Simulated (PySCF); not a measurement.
# C₅H₄F₂: core binding energies at several levels of theory, part 3 of 4

PySCF 2.14.0. Atoms count from 0. The steps go on from the part before.

## 7. Core-electron binding energies: HF, X2C

The job: settings as JSON, then the geometry in Å.

```
{"job": {"kind": "xps", "xc": "HF"}, "charge": 0, "multiplicity": 1}
F      2.284847     1.183803    -0.362831
C      1.121299     0.583502    -0.175021
C      0.782705    -0.671349    -0.530273
F      1.533550    -1.573791    -1.140309
C     -0.627552    -0.933702    -0.132374
C     -1.046790     0.357653     0.505092
C     -0.016291     1.227009     0.472968
H     -0.702433    -1.782932     0.570712
H     -1.256036    -1.191158    -1.003899
H     -2.035458     0.532822     0.928068
H      0.006846     2.247485     0.857054
```

Level: delta-SCF UKS HF, pcX-2 on the ionised atom, pcseg-1 elsewhere, spin-free X2C.

Output:

```text
ground state, core basis on atom 0 (F), 149 functions
  cycle   1  E = -390.55206359  |g| = 7.15e-01
  cycle   2  E = -390.65014541  |g| = 4.11e-01
  cycle   3  E = -390.68002898  |g| = 8.50e-02
  cycle   4  E = -390.68214002  |g| = 1.87e-02
  cycle   5  E = -390.68228292  |g| = 5.13e-03
  cycle   6  E = -390.68230185  |g| = 1.93e-03
  cycle   7  E = -390.68230511  |g| = 6.67e-04
  cycle   8  E = -390.68230547  |g| = 3.53e-04
  E(ground) = -390.68230547 Eh
hole in F 1s of atom 0
  cycle   1  E = -364.33606490  |g| = 2.56e+00
  cycle   2  E = -365.00278629  |g| = 1.16e+00
  cycle   3  E = -365.22762800  |g| = 9.02e-02
  cycle   4  E = -365.23003749  |g| = 2.79e-02
  cycle   5  E = -365.23040900  |g| = 1.19e-02
  cycle   6  E = -365.23053681  |g| = 4.56e-03
  cycle   7  E = -365.23055701  |g| = 1.67e-03
  cycle   8  E = -365.23056210  |g| = 1.03e-03
  cycle   9  E = -365.23056604  |g| = 9.71e-04
  cycle  10  E = -365.23056830  |g| = 9.70e-04
  cycle  11  E = -365.23056790  |g| = 9.67e-04
  cycle  12  E = -365.23055109  |g| = 8.42e-04
  cycle  13  E = -365.23054142  |g| = 7.43e-04
  cycle  14  E = -365.23053842  |g| = 6.64e-04
  cycle  15  E = -365.23053746  |g| = 4.66e-04
  E(ion) = -365.23053746 Eh   <S^2> = 0.7619   hole on atom = 1.000   binding energy = 692.578 eV
ground state, core basis on atom 1 (C), 149 functions
  cycle   1  E = -390.63704116  |g| = 6.47e-02
  cycle   2  E = -390.63753617  |g| = 3.77e-02
  cycle   3  E = -390.63775984  |g| = 4.41e-03
  cycle   4  E = -390.63776716  |g| = 1.15e-03
  cycle   5  E = -390.63776774  |g| = 5.50e-04
  cycle   6  E = -390.63776787  |g| = 1.01e-04
  E(ground) = -390.63776787 Eh
hole in C 1s of atom 1
  cycle   1  E = -379.30283040  |g| = 1.50e+00
  cycle   2  E = -379.57669606  |g| = 9.40e-01
  cycle   3  E = -379.85675794  |g| = 1.61e-01
  cycle   4  E = -379.86813970  |g| = 4.93e-02
  cycle   5  E = -379.86989778  |g| = 2.55e-02
  cycle   6  E = -379.87138200  |g| = 1.81e-02
  cycle   7  E = -379.87256471  |g| = 1.43e-02
  cycle   8  E = -379.87374163  |g| = 1.22e-02
  cycle   9  E = -379.87489887  |g| = 9.46e-03
  cycle  10  E = -379.87562599  |g| = 8.11e-03
  cycle  11  E = -379.87614403  |g| = 7.40e-03
  cycle  12  E = -379.87664420  |g| = 6.83e-03
  cycle  13  E = -379.87716902  |g| = 5.88e-03
  cycle  14  E = -379.87785186  |g| = 3.08e-03
  cycle  15  E = -379.87782314  |g| = 1.99e-03
  cycle  16  E = -379.87786501  |g| = 5.99e-04
  cycle  17  E = -379.87786535  |g| = 3.24e-04
  E(ion) = -379.87786535 Eh   <S^2> = 1.2144   hole on atom = 1.000   binding energy = 292.792 eV
ground state, core basis on atom 2 (C), 149 functions
  cycle   1  E = -390.63760626  |g| = 3.94e-02
  cycle   2  E = -390.63785436  |g| = 1.34e-02
  cycle   3  E = -390.63789142  |g| = 5.76e-03
  cycle   4  E = -390.63789968  |g| = 8.24e-04
  cycle   5  E = -390.63790004  |g| = 3.49e-04
  E(ground) = -390.63790004 Eh
hole in C 1s of atom 2
  cycle   1  E = -379.30515468  |g| = 1.50e+00
  cycle   2  E = -379.57405397  |g| = 9.72e-01
  cycle   3  E = -379.87411899  |g| = 1.49e-01
  cycle   4  E = -379.88504280  |g| = 4.92e-02
  cycle   5  E = -379.88689853  |g| = 2.66e-02
  cycle   6  E = -379.88833534  |g| = 1.61e-02
  cycle   7  E = -379.88911044  |g| = 1.12e-02
  cycle   8  E = -379.88962590  |g| = 9.06e-03
  cycle   9  E = -379.89019703  |g| = 6.97e-03
  cycle  10  E = -379.89054875  |g| = 5.78e-03
  cycle  11  E = -379.89086975  |g| = 5.06e-03
  cycle  12  E = -379.89126584  |g| = 3.78e-03
  cycle  13  E = -379.89154209  |g| = 1.89e-03
  cycle  14  E = -379.89157496  |g| = 8.23e-04
  cycle  15  E = -379.89157544  |g| = 4.92e-04
  E(ion) = -379.89157544 Eh   <S^2> = 1.0430   hole on atom = 1.000   binding energy = 292.422 eV
ground state, core basis on atom 3 (F), 149 functions
  cycle   1  E = -390.68203847  |g| = 4.27e-02
  cycle   2  E = -390.68220675  |g| = 1.18e-02
  cycle   3  E = -390.68222988  |g| = 6.13e-03
  cycle   4  E = -390.68223633  |g| = 9.47e-04
  cycle   5  E = -390.68223684  |g| = 2.96e-04
  E(ground) = -390.68223684 Eh
hole in F 1s of atom 3
  cycle   1  E = -364.33465778  |g| = 2.56e+00
  cycle   2  E = -365.00206429  |g| = 1.17e+00
  cycle   3  E = -365.23010155  |g| = 9.01e-02
  cycle   4  E = -365.23285854  |g| = 2.77e-02
  cycle   5  E = -365.23331709  |g| = 1.26e-02
  cycle   6  E = -365.23352081  |g| = 5.13e-03
  cycle   7  E = -365.23355521  |g| = 2.02e-03
  cycle   8  E = -365.23356259  |g| = 1.03e-03
  cycle   9  E = -365.23356621  |g| = 8.97e-04
  cycle  10  E = -365.23356868  |g| = 8.59e-04
  cycle  11  E = -365.23357116  |g| = 8.64e-04
  cycle  12  E = -365.23356678  |g| = 8.48e-04
  cycle  13  E = -365.23355503  |g| = 7.98e-04
  cycle  14  E = -365.23354408  |g| = 7.29e-04
  cycle  15  E = -365.23353322  |g| = 6.05e-04
  cycle  16  E = -365.23352454  |g| = 3.81e-04
  E(ion) = -365.23352454 Eh   <S^2> = 0.7638   hole on atom = 1.000   binding energy = 692.495 eV
ground state, core basis on atom 4 (C), 149 functions
  cycle   1  E = -390.62823132  |g| = 5.94e-02
  cycle   2  E = -390.62861499  |g| = 3.44e-02
  cycle   3  E = -390.62879574  |g| = 3.47e-03
  cycle   4  E = -390.62879900  |g| = 6.95e-04
  cycle   5  E = -390.62879916  |g| = 2.93e-04
  E(ground) = -390.62879916 Eh
hole in C 1s of atom 4
  cycle   1  E = -379.36011019  |g| = 1.50e+00
  cycle   2  E = -379.70190794  |g| = 7.79e-01
  cycle   3  E = -379.90245892  |g| = 1.21e-01
  cycle   4  E = -379.90851627  |g| = 3.41e-02
  cycle   5  E = -379.90919860  |g| = 1.60e-02
  cycle   6  E = -379.90961639  |g| = 8.99e-03
  cycle   7  E = -379.90982698  |g| = 3.41e-03
  cycle   8  E = -379.90985950  |g| = 2.05e-03
  cycle   9  E = -379.90987445  |g| = 1.75e-03
  cycle  10  E = -379.90989367  |g| = 1.50e-03
  cycle  11  E = -379.90992104  |g| = 1.11e-03
  cycle  12  E = -379.90994097  |g| = 7.31e-04
  cycle  13  E = -379.90994613  |g| = 6.74e-04
  cycle  14  E = -379.90994680  |g| = 6.86e-04
  cycle  15  E = -379.90994336  |g| = 5.98e-04
  cycle  16  E = -379.90993763  |g| = 3.09e-04
  E(ion) = -379.90993763 Eh   <S^2> = 0.7917   hole on atom = 1.000   binding energy = 291.675 eV
ground state, core basis on atom 5 (C), 149 functions
  cycle   1  E = -390.62999586  |g| = 2.91e-02
  cycle   2  E = -390.63010307  |g| = 6.08e-03
  cycle   3  E = -390.63011213  |g| = 3.00e-03
  cycle   4  E = -390.63011441  |g| = 4.87e-04
  E(ground) = -390.63011441 Eh
hole in C 1s of atom 5
  cycle   1  E = -379.36923539  |g| = 1.50e+00
  cycle   2  E = -379.64988063  |g| = 9.36e-01
  cycle   3  E = -379.94392521  |g| = 1.27e-01
  cycle   4  E = -379.95318781  |g| = 3.79e-02
  cycle   5  E = -379.95474422  |g| = 2.26e-02
  cycle   6  E = -379.95605983  |g| = 1.44e-02
  cycle   7  E = -379.95675815  |g| = 1.09e-02
  cycle   8  E = -379.95722130  |g| = 9.12e-03
  cycle   9  E = -379.95791606  |g| = 7.24e-03
  cycle  10  E = -379.95849884  |g| = 6.09e-03
  cycle  11  E = -379.95888323  |g| = 5.12e-03
  cycle  12  E = -379.95928600  |g| = 3.34e-03
  cycle  13  E = -379.95944207  |g| = 1.37e-03
  cycle  14  E = -379.95944866  |g| = 6.79e-04
  cycle  15  E = -379.95945024  |g| = 2.29e-04
  E(ion) = -379.95945024 Eh   <S^2> = 1.0692   hole on atom = 1.000   binding energy = 290.364 eV
ground state, core basis on atom 6 (C), 149 functions
  cycle   1  E = -390.63033779  |g| = 2.98e-02
  cycle   2  E = -390.63045995  |g| = 8.34e-03
  cycle   3  E = -390.63047496  |g| = 4.48e-03
  cycle   4  E = -390.63047987  |g| = 4.74e-04
  E(ground) = -390.63047987 Eh
hole in C 1s of atom 6
  cycle   1  E = -379.36634135  |g| = 1.50e+00
  cycle   2  E = -379.66437511  |g| = 8.84e-01
  cycle   3  E = -379.92464438  |g| = 1.38e-01
  cycle   4  E = -379.93374681  |g| = 4.33e-02
  cycle   5  E = -379.93519125  |g| = 2.30e-02
  cycle   6  E = -379.93664011  |g| = 1.69e-02
  cycle   7  E = -379.93793586  |g| = 1.42e-02
  cycle   8  E = -379.93906350  |g| = 1.30e-02
  cycle   9  E = -379.94047437  |g| = 1.12e-02
  cycle  10  E = -379.94186110  |g| = 9.81e-03
  cycle  11  E = -379.94258216  |g| = 8.64e-03
  cycle  12  E = -379.94339986  |g| = 7.03e-03
  cycle  13  E = -379.94414563  |g| = 3.55e-03
  cycle  14  E = -379.94420603  |g| = 1.94e-03
  cycle  15  E = -379.94421603  |g| = 9.93e-04
  cycle  16  E = -379.94421953  |g| = 6.42e-04
  cycle  17  E = -379.94422196  |g| = 2.32e-04
  E(ion) = -379.94422196 Eh   <S^2> = 1.2546   hole on atom = 1.000   binding energy = 290.788 eV
```

It took 43 s on 1 thread of Arm Neoverse V1, shared host; peak memory 0.57 GiB.

Binding energies by hole, beside the orbital energy of the ground state; the difference holds orbital relaxation and, for a density functional, its self-interaction error:

```
     hole  stands for                      environment          ΔSCF (eV)  −ε (eV)   ⟨S²⟩
F1s on F0          F0                 vinylic fluorine             692.58    716.9  0.762
C1s on C1          C1  fully substituted alkene carbon  292.79 (doubtful)    308.4  1.214
C1s on C2          C2  fully substituted alkene carbon  292.42 (doubtful)    308.4  1.043
F1s on F3          F3                 vinylic fluorine             692.49    717.0  0.764
C1s on C4          C4                  allylic sp3 CH2             291.68    306.6  0.792
C1s on C5          C5                        alkene CH  290.36 (doubtful)    306.4  1.069
C1s on C6          C6                        alkene CH  290.79 (doubtful)    306.5  1.255
```

Doubtful: the ion did not converge, its hole moved, or its ⟨S²⟩ is well above 0.75.

## 8. X-ray photoelectron lines: SCAN, X2C

The job, as its differences from that of step 7:

```diff
@@ -1,2 +1,2 @@
-{"job": {"kind": "xps", "xc": "HF"}, "charge": 0, "multiplicity": 1}
+{"job": {"kind": "xps", "basis": "pcX-1"}, "charge": 0, "multiplicity": 1}
 F      2.284847     1.183803    -0.362831
```

Level: delta-SCF UKS SCAN, pcX-1 on the ionised atom, pcseg-1 elsewhere, spin-free X2C.

Output:

```text
ground state, core basis on atom 0 (F), 128 functions
  cycle   1  E = -392.51712809  |g| = 6.26e-01
  cycle   2  E = -392.42898031  |g| = 9.56e-01
  cycle   3  E = -392.57782103  |g| = 1.77e-01
  cycle   4  E = -392.58468362  |g| = 5.74e-02
  cycle   5  E = -392.58534970  |g| = 2.78e-02
  cycle   6  E = -392.58553453  |g| = 5.53e-03
  cycle   7  E = -392.58554254  |g| = 1.93e-03
  cycle   8  E = -392.58554321  |g| = 6.47e-04
  cycle   9  E = -392.58554307  |g| = 4.43e-04
  E(ground) = -392.58961147 Eh
hole in F 1s of atom 0
  cycle   1  E = -366.21565539  |g| = 2.57e+00
  cycle   2  E = -364.67018605  |g| = 2.59e+00
  cycle   3  E = -366.29504725  |g| = 1.17e+00
  cycle   4  E = -366.99752987  |g| = 4.43e-01
  cycle   5  E = -367.04220626  |g| = 3.03e-01
  cycle   6  E = -367.09112772  |g| = 7.63e-02
  cycle   7  E = -367.09330020  |g| = 3.25e-02
  cycle   8  E = -367.09382006  |g| = 5.98e-03
  cycle   9  E = -367.09383894  |g| = 1.13e-03
  cycle  10  E = -367.09383972  |g| = 1.17e-03
  cycle  11  E = -367.09384076  |g| = 5.20e-04
  cycle  12  E = -367.09384219  |g| = 4.75e-04
  E(ion) = -367.10373384 Eh   <S^2> = 0.7565   hole on atom = 1.000   binding energy = 693.506 eV
ground state, core basis on atom 1 (C), 128 functions
  cycle   1  E = -392.58897922  |g| = 3.16e-02
  cycle   2  E = -392.58871785  |g| = 4.24e-02
  cycle   3  E = -392.58908462  |g| = 1.41e-02
  cycle   4  E = -392.58913290  |g| = 5.07e-03
  cycle   5  E = -392.58913880  |g| = 8.43e-04
  cycle   6  E = -392.58913960  |g| = 3.46e-04
  E(ground) = -392.59182679 Eh
hole in C 1s of atom 1
  cycle   1  E = -381.25662894  |g| = 1.51e+00
  cycle   2  E = -379.35340984  |g| = 2.38e+00
  cycle   3  E = -381.57051739  |g| = 7.41e-01
  cycle   4  E = -381.74509934  |g| = 4.41e-01
  cycle   5  E = -381.81538380  |g| = 1.27e-01
  cycle   6  E = -381.82082644  |g| = 6.59e-02
  cycle   7  E = -381.82303614  |g| = 1.55e-02
  cycle   8  E = -381.82321918  |g| = 8.60e-03
  cycle   9  E = -381.82331797  |g| = 6.10e-03
  cycle  10  E = -381.82337173  |g| = 4.48e-03
  cycle  11  E = -381.82341954  |g| = 2.54e-03
  cycle  12  E = -381.82343558  |g| = 2.28e-03
  cycle  13  E = -381.82344398  |g| = 1.03e-03
  cycle  14  E = -381.82344765  |g| = 4.73e-04
  E(ion) = -381.82655971 Eh   <S^2> = 0.8334   hole on atom = 1.000   binding energy = 292.938 eV
ground state, core basis on atom 2 (C), 128 functions
  cycle   1  E = -392.58928547  |g| = 4.26e-02
  cycle   2  E = -392.58824495  |g| = 7.53e-02
  cycle   3  E = -392.58958537  |g| = 1.39e-02
  cycle   4  E = -392.58962894  |g| = 6.48e-03
  cycle   5  E = -392.58963802  |g| = 1.18e-03
  cycle   6  E = -392.58963706  |g| = 4.28e-04
  E(ground) = -392.59190594 Eh
hole in C 1s of atom 2
  cycle   1  E = -381.25929712  |g| = 1.52e+00
  cycle   2  E = -379.10980429  |g| = 2.46e+00
  cycle   3  E = -381.48007268  |g| = 8.45e-01
  cycle   4  E = -381.75980055  |g| = 4.40e-01
  cycle   5  E = -381.82703898  |g| = 1.55e-01
  cycle   6  E = -381.83477657  |g| = 5.71e-02
  cycle   7  E = -381.83596840  |g| = 1.74e-02
  cycle   8  E = -381.83609763  |g| = 9.80e-03
  cycle   9  E = -381.83617563  |g| = 4.31e-03
  cycle  10  E = -381.83622412  |g| = 3.43e-03
  cycle  11  E = -381.83626193  |g| = 2.53e-03
  cycle  12  E = -381.83629249  |g| = 2.19e-03
  cycle  13  E = -381.83630694  |g| = 1.61e-03
  cycle  14  E = -381.83631402  |g| = 5.63e-04
  cycle  15  E = -381.83631407  |g| = 3.42e-04
  E(ion) = -381.83944319 Eh   <S^2> = 0.8100   hole on atom = 1.000   binding energy = 292.589 eV
ground state, core basis on atom 3 (F), 128 functions
  cycle   1  E = -392.58535958  |g| = 3.96e-02
  cycle   2  E = -392.58485129  |g| = 5.12e-02
  cycle   3  E = -392.58543045  |g| = 1.93e-02
  cycle   4  E = -392.58551430  |g| = 9.30e-03
  cycle   5  E = -392.58553224  |g| = 1.26e-03
  cycle   6  E = -392.58553259  |g| = 3.79e-04
  E(ground) = -392.58960972 Eh
hole in F 1s of atom 3
  cycle   1  E = -366.21164504  |g| = 2.57e+00
  cycle   2  E = -364.28488869  |g| = 2.66e+00
  cycle   3  E = -365.60332438  |g| = 1.51e+00
  cycle   4  E = -366.99820042  |g| = 4.41e-01
  cycle   5  E = -367.03918961  |g| = 3.16e-01
  cycle   6  E = -367.08506629  |g| = 1.39e-01
  cycle   7  E = -367.09520991  |g| = 1.85e-02
  cycle   8  E = -367.09536166  |g| = 7.99e-03
  cycle   9  E = -367.09539262  |g| = 2.02e-03
  cycle  10  E = -367.09539550  |g| = 1.27e-03
  cycle  11  E = -367.09539725  |g| = 6.24e-04
  cycle  12  E = -367.09539775  |g| = 6.02e-04
  cycle  13  E = -367.09539968  |g| = 5.87e-04
  cycle  14  E = -367.09540264  |g| = 5.57e-04
  cycle  15  E = -367.09541005  |g| = 5.13e-04
  cycle  16  E = -367.09541752  |g| = 4.73e-04
  E(ion) = -367.10507393 Eh   <S^2> = 0.7597   hole on atom = 1.000   binding energy = 693.470 eV
ground state, core basis on atom 4 (C), 128 functions
  cycle   1  E = -392.58810454  |g| = 3.56e-02
  cycle   2  E = -392.58794597  |g| = 4.33e-02
  cycle   3  E = -392.58831275  |g| = 7.40e-03
  cycle   4  E = -392.58831490  |g| = 6.54e-03
  cycle   5  E = -392.58832513  |g| = 1.04e-03
  cycle   6  E = -392.58832571  |g| = 3.42e-04
  E(ground) = -392.59051508 Eh
hole in C 1s of atom 4
  cycle   1  E = -381.31180419  |g| = 1.51e+00
  cycle   2  E = -380.50257605  |g| = 1.90e+00
  cycle   3  E = -381.74019541  |g| = 5.25e-01
  cycle   4  E = -381.78980446  |g| = 3.94e-01
  cycle   5  E = -381.86541257  |g| = 8.02e-02
  cycle   6  E = -381.86728040  |g| = 5.10e-02
  cycle   7  E = -381.86823959  |g| = 1.01e-02
  cycle   8  E = -381.86828107  |g| = 6.06e-03
  cycle   9  E = -381.86830274  |g| = 3.08e-03
  cycle  10  E = -381.86831049  |g| = 1.46e-03
  cycle  11  E = -381.86831408  |g| = 1.11e-03
  cycle  12  E = -381.86831609  |g| = 6.92e-04
  cycle  13  E = -381.86831902  |g| = 5.39e-04
  cycle  14  E = -381.86832101  |g| = 4.51e-04
  E(ion) = -381.87064333 Eh   <S^2> = 0.7685   hole on atom = 1.000   binding energy = 291.703 eV
ground state, core basis on atom 5 (C), 128 functions
  cycle   1  E = -392.58809251  |g| = 4.62e-02
  cycle   2  E = -392.58701012  |g| = 7.78e-02
  cycle   3  E = -392.58849449  |g| = 1.74e-02
  cycle   4  E = -392.58857526  |g| = 4.52e-03
  cycle   5  E = -392.58857893  |g| = 1.39e-03
  cycle   6  E = -392.58858051  |g| = 4.67e-04
  E(ground) = -392.59126091 Eh
hole in C 1s of atom 5
  cycle   1  E = -381.32782406  |g| = 1.51e+00
  cycle   2  E = -380.11895602  |g| = 2.07e+00
  cycle   3  E = -381.72078551  |g| = 6.05e-01
  cycle   4  E = -381.80896293  |g| = 4.32e-01
  cycle   5  E = -381.90204477  |g| = 1.39e-01
  cycle   6  E = -381.91092744  |g| = 4.89e-02
  cycle   7  E = -381.91200112  |g| = 1.24e-02
  cycle   8  E = -381.91207211  |g| = 7.32e-03
  cycle   9  E = -381.91211424  |g| = 3.40e-03
  cycle  10  E = -381.91213564  |g| = 2.51e-03
  cycle  11  E = -381.91214646  |g| = 1.34e-03
  cycle  12  E = -381.91215100  |g| = 9.25e-04
  cycle  13  E = -381.91215221  |g| = 3.94e-04
  E(ion) = -381.91501648 Eh   <S^2> = 0.7953   hole on atom = 1.000   binding energy = 290.515 eV
ground state, core basis on atom 6 (C), 128 functions
  cycle   1  E = -392.58829240  |g| = 5.45e-02
  cycle   2  E = -392.58533101  |g| = 1.16e-01
  cycle   3  E = -392.58898826  |g| = 8.93e-03
  cycle   4  E = -392.58900331  |g| = 4.84e-03
  cycle   5  E = -392.58900868  |g| = 1.21e-03
  cycle   6  E = -392.58901113  |g| = 6.81e-04
  cycle   7  E = -392.58900961  |g| = 1.25e-04
  E(ground) = -392.59148268 Eh
hole in C 1s of atom 6
  cycle   1  E = -381.32296971  |g| = 1.51e+00
  cycle   2  E = -380.39705839  |g| = 1.96e+00
  cycle   3  E = -381.76947755  |g| = 5.14e-01
  cycle   4  E = -381.83089113  |g| = 3.58e-01
  cycle   5  E = -381.88661383  |g| = 1.22e-01
  cycle   6  E = -381.89211341  |g| = 5.82e-02
  cycle   7  E = -381.89384892  |g| = 1.76e-02
  cycle   8  E = -381.89413804  |g| = 1.08e-02
  cycle   9  E = -381.89432231  |g| = 7.13e-03
  cycle  10  E = -381.89448618  |g| = 6.15e-03
  cycle  11  E = -381.89456967  |g| = 2.76e-03
  cycle  12  E = -381.89458274  |g| = 2.24e-03
  cycle  13  E = -381.89459224  |g| = 1.41e-03
  cycle  14  E = -381.89459822  |g| = 6.96e-04
  cycle  15  E = -381.89460090  |g| = 4.83e-04
  E(ion) = -381.89710401 Eh   <S^2> = 0.8597   hole on atom = 1.000   binding energy = 291.009 eV
```

Run time: 45 s. Hardware: 1 thread of Arm Neoverse V1, shared host; peak memory 0.57 GiB.

Binding energies by hole, beside the orbital energy of the ground state; the difference holds orbital relaxation and, for a density functional, its self-interaction error:

```
     hole  stands for                      environment          ΔSCF (eV)  −ε (eV)   ⟨S²⟩
F1s on F0          F0                 vinylic fluorine             693.51    667.1  0.756
C1s on C1          C1  fully substituted alkene carbon             292.94    276.0  0.833
C1s on C2          C2  fully substituted alkene carbon             292.59    275.9  0.810
F1s on F3          F3                 vinylic fluorine             693.47    667.2  0.760
C1s on C4          C4                  allylic sp3 CH2             291.70    274.5  0.768
C1s on C5          C5                        alkene CH             290.52    274.0  0.795
C1s on C6          C6                        alkene CH  291.01 (doubtful)    274.2  0.860
```

Doubtful: the ion did not converge, its hole moved, or its ⟨S²⟩ is well above 0.75.

(Part 3 of 4 ends here.)
